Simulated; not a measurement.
# Zr3V: one candidate structure, part 2 of 2

Aim: relax Zr3V from this start, Cu3Au (L1_2) type (Pm-3m, No. 221), and see where it ends.

DFT PBE, scalar-relativistic, plane waves, PAW.

**4. Changing settings: ecutwfc 250 eV, xc revpbe**

Input file input.yaml:

```yaml
crystal:
  lattice:
    - [4.3905004651, 0.0, 0.0]
    - [0.0, 4.3905004651, 0.0]
    - [0.0, 0.0, 4.3905004651]
  atoms:
    - { symbol: Zr, position: [0.0, 0.5, 0.5], spin: -0.13 }
    - { symbol: Zr, position: [0.5, 0.0, 0.5], spin: -0.13 }
    - { symbol: Zr, position: [0.5, 0.5, 0.0], spin: -0.13 }
    - { symbol: V, position: [0.0, 0.0, 0.0], spin: 1.74 }
basis:
  ecutwfc: "250 eV"
kpoints:
  mp_grid: { grid: [10, 10, 10] }
hamiltonian:
  xc: revpbe
scf:
  occupations: { method: gaussian, width: 0.1 }
output:
  forces: true
  eigenvalues: true
  stress: true
magnetization:
  spin_polarized: true
relax:
  adjacent_minimum: "off"
  f_tol: 0.01
  max_steps: 80
  cell: { stress_tol: 0.05 }
```

Started as:

```
dft run input.yaml --threads 1 --pin off --max-ram 2560MiB --backend cpu --events-out ev --progress --plain --runs-dir out
```

The log of the run:

```text
Warning: basis.ecutwfc = 250 eV is below the records' recommended 420 eV, and the density's cutoff is lower with it unless basis.ecutrho_ratio is high enough to keep the records' density cutoff: compare with a run at a higher cutoff
Warning: RAYON_NUM_THREADS=1 ignored (pool sized by the plan → 1); use --threads N
The last accepted step is kept in <dir> (removed where the run ends without a failure and the disk answers)
Engine: dft, x86_64-unknown-linux-gnu
Pseudopotentials: kind: paw
Pseudopotential: Zr, paw, valence charge 12, recommended cutoff 420 eV (normal), Zr.paw
Pseudopotential: V, paw, valence charge 13, recommended cutoff 420 eV (normal), V.paw
Functional definition: revPBE
  parameter kappa = 1.245
  parameter beta = 0.06672455060314922
  exchange = pbe_x(kappa = kappa, mu = beta*pi^2/3)
  correlation = pbe_c(beta = beta)
Crystal: 4 atoms, lattice volume = 84.633 Å³
Basis set: ecut = 250 eV, 751 PW (Γ), exchange–correlation on 48×48×48 points (8 copies of the dense FFT grid, shifted against one another)
Bands: 31, of which v1, the nominal top of the filled ones, is band 25 counted from 1 (24 counted from 0)
Symmetry: 48 space group operations
Space group: Pm-3m (ITA 221), of the structure as read, at distance tolerance 4.4e-5 Å
Magnetic group: BNS 221.92 (UNI 1594), of the structure as read, at distance tolerance 4.4e-5 Å
k-points: 56 of 1000
Non-local potential: Zr, projectors of the file, l = 0: 3, l = 1: 2, l = 2: 2, l = 3: 2
Non-local potential: V, projectors of the file, l = 0: 3, l = 1: 2, l = 2: 3, l = 3: 1
PAW form: soft (Blöchl's): semilocal exchange-correlation on the pseudo side does not see the compensation charge
PAW frozen core: Zr, regenerated for the run's functional, and the local potential with it (the file was generated under x = pbe(κ = 0.804, μ = 0.2195149727645171), c = pbe(β = 0.06672455060314922))
PAW frozen core: V, regenerated for the run's functional, and the local potential with it (the file was generated under x = pbe(κ = 0.804, μ = 0.2195149727645171), c = pbe(β = 0.06672455060314922))
PAW one-centre angular grid: Zr, 590 points (default); XC on 64 Gauss nodes
PAW one-centre angular grid: V, 590 points (default); XC on 64 Gauss nodes
Initial density: superposition of atomic densities (chi_scale 0.1, normalization cell)
Starting moments: Σ|m| = 2.13 μB on 4 of 4 sites
Initial wavefunctions: pseudopotential atomic-orbital guess
Functional: x = revpbe(κ = 1.245, μ = 0.2195149727645171), c = pbe(β = 0.06672455060314922)
SCF iter   1: F=—  HF=-15479.715248 eV  |F-HF|=—  |Δ(HF+E_count)|=         —  Δρ=3.30e-2 (↑3.30e-2 ↓1.77e-2)  dr2=2.00e0  dr2_m=8.22e-2  M=1.396 μB ∫|m|=1.910 μB  β_m=0.30  ethr=3.10e-3  ⟨swp⟩=3.3  Hψ=10603  notcnv=0
Mixer restart at iter 1: flushing history
preconditioner: auto → Kerker (q_TF=auto, 2.491 Å⁻¹)  [metal: Δε(μ)=0.009 eV  Ē_g=2.959 eV  σ=0.100 eV  W_gap=0.05  n_scr=26 (ndim 8)  ℏωp=16.6 eV  f_vac=0.000  D(μ)=7.07/eV (n_scr^D=80)]
spin=Collinear: Kerker preconditioning applied to the charge; magnetization (m = ρ↑ − ρ↓) channel mixes plain (no charge-response kernel on spin).
SCF iter   2: F=—  HF=-15479.024028 eV  |F-HF|=—  |Δ(HF+E_count)|=   6.91e-1  Δρ=1.45e-2 (↑1.45e-2 ↓1.14e-2)  dr2=5.70e-1  dr2_m=1.43e-2  M=1.450 μB ∫|m|=1.983 μB  β_m=0.42  ethr=3.10e-3  ⟨swp⟩=2.2  Hψ=5832  notcnv=0  defer=97
SCF iter   3: F=—  HF=-15478.907980 eV  |F-HF|=—  |Δ(HF+E_count)|=   1.16e-1  Δρ=8.08e-3 (↑8.08e-3 ↓7.06e-3)  dr2=2.90e-1  dr2_m=1.50e-3  M=1.514 μB ∫|m|=2.066 μB  β_m=0.71  ethr=1.16e-3  ⟨swp⟩=2.6  Hψ=6337  notcnv=0  defer=105
SCF iter   4: F=—  HF=-15479.061560 eV  |F-HF|=—  |Δ(HF+E_count)|=         —  Δρ=5.03e-3 (↑3.24e-3 ↓5.03e-3)  dr2=1.27e-2  dr2_m=1.05e-2  M=1.715 μB ∫|m|=2.264 μB  β_m=0.71  ethr=5.92e-4  ⟨swp⟩=2.1  Hψ=5180  notcnv=0  defer=104
Mixer restart at iter 4: flushing history
SCF iter   5: F=—  HF=-15479.068065 eV  |F-HF|=—  |Δ(HF+E_count)|=   6.50e-3  Δρ=4.98e-3 (↑4.98e-3 ↓3.23e-3)  dr2=5.70e-3  dr2_m=1.26e-2  M=1.823 μB ∫|m|=2.385 μB  β_m=0.85  ethr=2.60e-5  ⟨swp⟩=2.0  Hψ=7198  notcnv=0  defer=93
SCF iter   6: F=—  HF=-15479.068927 eV  |F-HF|=—  |Δ(HF+E_count)|=   8.61e-4  Δρ=2.26e-3 (↑1.89e-3 ↓2.26e-3)  dr2=4.88e-4  dr2_m=3.18e-3  M=1.882 μB ∫|m|=2.452 μB  β_m=0.93  ethr=1.16e-5  ⟨swp⟩=2.0  Hψ=5598  notcnv=0  defer=91
SCF iter   7: F=—  HF=-15479.070414 eV  |F-HF|=—  |Δ(HF+E_count)|=   1.49e-3  Δρ=1.10e-3 (↑7.09e-4 ↓1.10e-3)  dr2=4.96e-4  dr2_m=5.57e-4  M=1.935 μB ∫|m|=2.509 μB  β_m=0.96  ethr=9.95e-7  ⟨swp⟩=2.0  Hψ=5492  notcnv=0  defer=90
SCF iter   8: F=—  HF=-15479.070585 eV  |F-HF|=—  |Δ(HF+E_count)|=   1.71e-4  Δρ=5.42e-4 (↑5.42e-4 ↓3.40e-4)  dr2=1.40e-4  dr2_m=1.41e-4  M=1.982 μB ∫|m|=2.559 μB  β_m=0.98  ethr=9.95e-7  ⟨swp⟩=2.2  Hψ=5667  notcnv=0  defer=90
SCF iter   9: F=—  HF=-15479.070655 eV  |F-HF|=—  |Δ(HF+E_count)|=   7.00e-5  Δρ=2.12e-4 (↑2.12e-4 ↓5.95e-5)  dr2=4.88e-5  dr2_m=1.22e-5  M=2.002 μB ∫|m|=2.580 μB  β_m=0.99  ethr=2.85e-7  ⟨swp⟩=2.1  Hψ=4468  notcnv=0  defer=89
SCF iter  10: F=—  HF=-15479.070617 eV  |F-HF|=—  |Δ(HF+E_count)|=   3.80e-5  Δρ=2.22e-5 (↑2.03e-5 ↓2.22e-5)  dr2=1.14e-6  dr2_m=1.20e-7  M=2.007 μB ∫|m|=2.583 μB  β_m=1.00  ethr=9.96e-8  ⟨swp⟩=2.0  Hψ=4431  notcnv=0  defer=88
SCF iter  11: F=—  HF=-15479.070618 eV  |F-HF|=—  |Δ(HF+E_count)|=   7.95e-7  Δρ=8.48e-6 (↑8.48e-6 ↓7.34e-6)  dr2=2.72e-7  dr2_m=1.65e-8  M=2.008 μB ∫|m|=2.584 μB  β_m=1.00  ethr=2.32e-9  ⟨swp⟩=2.0  Hψ=4444  notcnv=0  defer=88
SCF iter  12: F=—  HF=-15479.070618 eV  |F-HF|=—  |Δ(HF+E_count)|=   7.76e-8  Δρ=1.66e-6 (↑1.47e-6 ↓1.66e-6)  dr2=8.80e-10  dr2_m=1.75e-9  M=2.009 μB ∫|m|=2.584 μB  β_m=1.00  ethr=5.56e-10  ⟨swp⟩=2.0  Hψ=4375  notcnv=0  defer=88
SCF iter  13: F=-15479.070618 eV  HF=-15479.070618 eV  |F-HF|=1.16e-9  |Δ(HF+E_count)|=   5.05e-9  Δρ=6.58e-7 (↑6.58e-7 ↓5.34e-7)  dr2=1.53e-9  dr2_m=1.35e-10  M=2.010 μB ∫|m|=2.584 μB  ethr=1.80e-12  ⟨swp⟩=3.3  Hψ=11403  notcnv=0
the search or the solves at the SCF's close seem to have found levels that the self-consistency loop had missed (the run counts 2). By its estimate they hold under 1e-12 electrons; where the run keeps them, the occupations were computed again with them
SCF 1 converged in 13 iterations: F = -15479.070618 eV  dr2 = 1.53e-9
relax step   1: F+E_penalty+E_count = -15479.07061781 eV  Δ(F+E_penalty+E_count) = +0.000e0 eV  max|allowed force component| = 3.563e-29 eV/Å  Δτ_max = 0.0000 Å  P = +1.661 GPa  Ω = 84.633 Å³  (13 SCF iters, dr2 threshold 1.00e-7 eV, accepted)
[... from here on, the SCF cycles and remarks between the steps are left out ...]
relax step   2: F+E_penalty+E_count = -15478.58954688 eV  Δ(F+E_penalty+E_count) = +4.811e-1 eV  max|allowed force component| = 6.574e-30 eV/Å  Δτ_max = 0.0000 Å  P = -6.073 GPa  Ω = 87.997 Å³  energy of the carried Pulay correction = -4.338e-1 eV  (10 SCF iters, dr2 threshold 4.00e-7 eV, rejected (line search))
relax step   3: F+E_penalty+E_count = -15478.98249728 eV  Δ(F+E_penalty+E_count) = +8.812e-2 eV  max|allowed force component| = 1.058e-29 eV/Å  Δτ_max = 0.0000 Å  P = +0.001 GPa  Ω = 85.334 Å³  energy of the carried Pulay correction = -9.174e-2 eV  (14 SCF iters, accepted)
relax step   4: F+E_penalty+E_count = -15479.08508719 eV  Δ(F+E_penalty+E_count) = -1.026e-1 eV  max|allowed force component| = 7.527e-30 eV/Å  Δτ_max = 0.0000 Å  P = +0.921 GPa  Ω = 85.334 Å³  stress off target by 9.21e-1 GPa  SCF on the basis re-selected at this cell (its energy is not comparable with the rows above)  (12 SCF iters)
relax step   5: F+E_penalty+E_count = -15479.03532627 eV  Δ(F+E_penalty+E_count) = +4.976e-2 eV  max|allowed force component| = 2.380e-29 eV/Å  Δτ_max = 0.0000 Å  P = +0.269 GPa  Ω = 85.727 Å³  energy of the carried Pulay correction = -5.122e-2 eV  (7 SCF iters, dr2 threshold 4.00e-7 eV, accepted)
relax step   6: F+E_penalty+E_count = -15479.01408261 eV  Δ(F+E_penalty+E_count) = +2.124e-2 eV  max|allowed force component| = 6.903e-30 eV/Å  Δτ_max = 0.0000 Å  P = +0.001 GPa  Ω = 85.890 Å³  energy of the carried Pulay correction = -7.260e-2 eV  (6 SCF iters, dr2 threshold 1.81e-7 eV, accepted)
relax step   7: F+E_penalty+E_count = -15479.08763241 eV  Δ(F+E_penalty+E_count) = -7.355e-2 eV  max|allowed force component| = 1.269e-29 eV/Å  Δτ_max = 0.0000 Å  P = +0.354 GPa  Ω = 85.890 Å³  stress off target by 3.54e-1 GPa  SCF on the basis re-selected at this cell (its energy is not comparable with the rows above)  (11 SCF iters)
relax step   8: F+E_penalty+E_count = -15479.05998106 eV  Δ(F+E_penalty+E_count) = +2.765e-2 eV  max|allowed force component| = 9.072e-30 eV/Å  Δτ_max = 0.0000 Å  P = +0.073 GPa  Ω = 86.105 Å³  energy of the carried Pulay correction = -2.794e-2 eV  (7 SCF iters, dr2 threshold 3.14e-7 eV, accepted)
relax step   9: F+E_penalty+E_count = -15479.05358303 eV  Δ(F+E_penalty+E_count) = +6.398e-3 eV  max|allowed force component| = 6.705e-30 eV/Å  Δτ_max = 0.0000 Å  P = +0.009 GPa  Ω = 86.155 Å³  energy of the carried Pulay correction = -3.435e-2 eV  (7 SCF iters, dr2 threshold 1.32e-8 eV, accepted)
relax step  10: F+E_penalty+E_count = -15479.08810426 eV  Δ(F+E_penalty+E_count) = -3.452e-2 eV  max|allowed force component| = 1.242e-29 eV/Å  Δτ_max = 0.0000 Å  P = +0.107 GPa  Ω = 86.155 Å³  stress off target by 1.07e-1 GPa  SCF on the basis re-selected at this cell (its energy is not comparable with the rows above)  (12 SCF iters)
relax step  11: F+E_penalty+E_count = -15479.07722384 eV  Δ(F+E_penalty+E_count) = +1.088e-2 eV  max|allowed force component| = 1.630e-29 eV/Å  Δτ_max = 0.0000 Å  P = +0.011 GPa  Ω = 86.239 Å³  energy of the carried Pulay correction = -1.091e-2 eV  (7 SCF iters, dr2 threshold 2.85e-8 eV, accepted)
relax step  12: F+E_penalty+E_count = -15479.08257869 eV  Δ(F+E_penalty+E_count) = -5.355e-3 eV  max|allowed force component| = 3.077e-29 eV/Å  Δτ_max = 0.0000 Å  P = +0.026 GPa  Ω = 86.239 Å³  stress off target by 2.59e-2 GPa  SCF on the basis re-selected at this cell (its energy is not comparable with the rows above)  (10 SCF iters)
basis re-selected at this cell: Δ(F+E_penalty+E_count) = -5.355e-3 eV, ΔP = +0.015 GPa vs the last step (what re-selecting the basis moved, of the pressure what is left beyond the Pulay correction that the steps carried, after the strain that the cell walked since its last selection, with what the two solves' SCF thresholds leave and, on support functions, any second-order correction that the steps lacked; it is no measure of the basis error at this ecutwfc). This SCF's stress stands 2.59e-2 GPa from its target on what of the cell is left free (relax.cell.stress_tol is 5.00e-2 GPa) and its largest allowed force component is 3.08e-29 eV/Å (relax.f_tol is 1.00e-2 eV/Å): within both
SCF converged after 10 iterations
Magnetization: 2.1428 μB (25.5714 up, 23.4286 down)
Absolute magnetization: 2.7249 μB (∫|ρ↑−ρ↓|, with the PAW one-centre terms)
Spin contamination: 0.3336 ħ² per cell (⟨S²⟩ above its minimum at these occupations)
Per-site moments (μB) at R_I (Å): [(-0.051417622383041275, 1.288676862235679), (-0.051417622383041796, 1.288676862235679), (-0.05141762238304116, 1.288676862235679), (2.066273577568745, 1.288676862235679)]
Free energy (F): -15479.082579 eV
Harris-Foulkes:  -15479.082579 eV  (|F-HF|=0.00e0)
Internal energy: -15479.047984 eV  (E = F + TS)
E sigma→0 (E₀):  -15479.065281 eV
Entropy (-TS):   -0.034595 eV (-8.649 meV/atom)
Fermi energy:    13.835522 eV
--- Per-component energies (eV) ---
  E_band       = -477.374013
  E_kinetic    = 1333.235876
  E_local      = -2999.352504  (includes V_loc(G=0)·N_el)
  E_nonlocal   = 199.137834
  E_hartree    = 1086.557500
  E_xc         = -614.123470
  E_vxc        = -735.287688  (∫ρ·V_xc dr)
  E_paw        = -9996.723698  (= ΣΔE_a)
  E_vpaw       = -448.225378  (= ΣTr[D̂ρ^β])
  E_aug_tail   = 0.002879  (compensation charges beyond the density's cutoff)
  E_ewald      = -4487.577426
  E_core_change = -0.204977  (= ΣΔE_core)
  E_smearing   = -0.034595  (= −TS)
  E_closure    = -0.000000  (closes the sum)
  Σ components = -15479.082579   (vs F -15479.082579, Δ=0.00e0)
--- Forces (eV/Å), atoms counted from 1 ---
  atom   1  Zr     0.00000000     0.00000000    -0.00000000
  atom   2  Zr     0.00000000    -0.00000000    -0.00000000
  atom   3  Zr     0.00000000    -0.00000000     0.00000000
  atom   4  V     -0.00000000     0.00000000     0.00000000
  max |Σ_I F_I| component: 4.52e-29 eV/Å
--- Stress (GPa, compression-positive) ---
        0.025852      -0.000000      -0.000000
       -0.000000       0.025852       0.000000
       -0.000000       0.000000       0.025852
  P = ⅓ Tr σ = 0.0259 GPa (0.259 kbar)
--- Band table (eV; the first three rows and the last of 112) ---
  k-point 0 ↑: bands = ["-51.5101", "-34.8434", "-34.6571", "-34.6571", "-25.1514", "-25.1514", "-25.1514", "-13.1874", "-13.1874", "-13.1874", "-12.6689", "-12.6689", "-12.6689", "-12.4001", "-12.4001", "-12.4001", "8.0500", "10.4380", "11.0324", "11.0324", "11.5765", "11.5765", "11.5765", "14.1879", "14.1879", "14.1879", "15.5217", "15.5217", "16.6024", "16.6024", "16.6024"]
[... 3 lines left out ...]
--- Relaxed structure (8 steps of the walk, 7 accepted, 4 SCFs on fresh bases) ---
  F+E_penalty+E_count = -15479.08257869 eV   max|allowed force component| = 3.077e-29 eV/Å   (the final SCF, on the basis selected at the relaxed cell)
  cell:  # Å, volume = 86.2393 Å³
    - [4.418095263248732, 1.905868174133202e-34, 1.3441386070202583e-34]
    - [9.429032019395841e-35, 4.418095263248732, 0.0]
    - [1.023150282955719e-34, 0.0, 4.418095263248732]
  atoms:
    - { symbol: Zr, position: [1.1688000077233172e-47, 0.49999999999999994, 0.49999999999999994] }
    - { symbol: Zr, position: [0.49999999999999994, -1.0723132016889889e-47, 0.49999999999999994] }
    - { symbol: Zr, position: [0.49999999999999994, 0.49999999999999994, 1.9725003560480404e-48] }
    - { symbol: V, position: [-3.361009130059827e-47, -3.659058432744809e-48, -3.428540998206316e-48] }
```

It took 2.2 min on 1 thread of Intel Xeon Platinum 8259CL at 2.50GHz (Skylake/Cascade Lake), shared host; peak memory 0.49 GiB.

| run | ending | energy change | pressure (GPa) | gap (eV) | abs. moment (μB) | force (eV/Å) | cycles | time |
| --- | --- | --- | --- | --- | --- | --- | --- | --- |
| step 3 | converged | - | 0.0 | 0.00 | 2.37 | 0.00 | - | 87 s |
| variant | converged | not comparable | 0.0 | 0.00 | 2.72 | 0.00 | - | 2.2 min |

A change of functional puts the total energy on another scale; the absolute moment goes from 2.37 to 2.72 μB and the final volume goes from 84.43 to 86.24 Å³. The cutoff changed too. The cutoff is under what these potentials recommend, as the log warns, so basis error is mixed in. Cost: 2.2 min against 87 s.

**5. Results**

What follows sums up all 2 parts. Changes of volume or cell count from the first structure of part 1.

Formation energies count from the elements, computed with the same settings in runs not shown here.

```
                          quantity                                                                      value
                              cell  a = 4.387 Å, b = 4.387 Å, c = 4.387 Å, α = 90.00°, β = 90.00°, γ = 90.00°
                       space group                                                            Pm-3m (No. 221)
                            volume                                                              21.11 Å³/atom
                   gap on the mesh                                                               none (metal)
formation energy from the elements                                                             +0.224 eV/atom
                    largest moment                                                                    1.82 μB
```

In words: The space group stayed Pm-3m, and from the first guess the volume went from 21.16 to 21.11 Å³/atom. The formation energy of +0.22 eV/atom is positive, so the elements lie lower than this structure; another structure of the compound can lie lower.
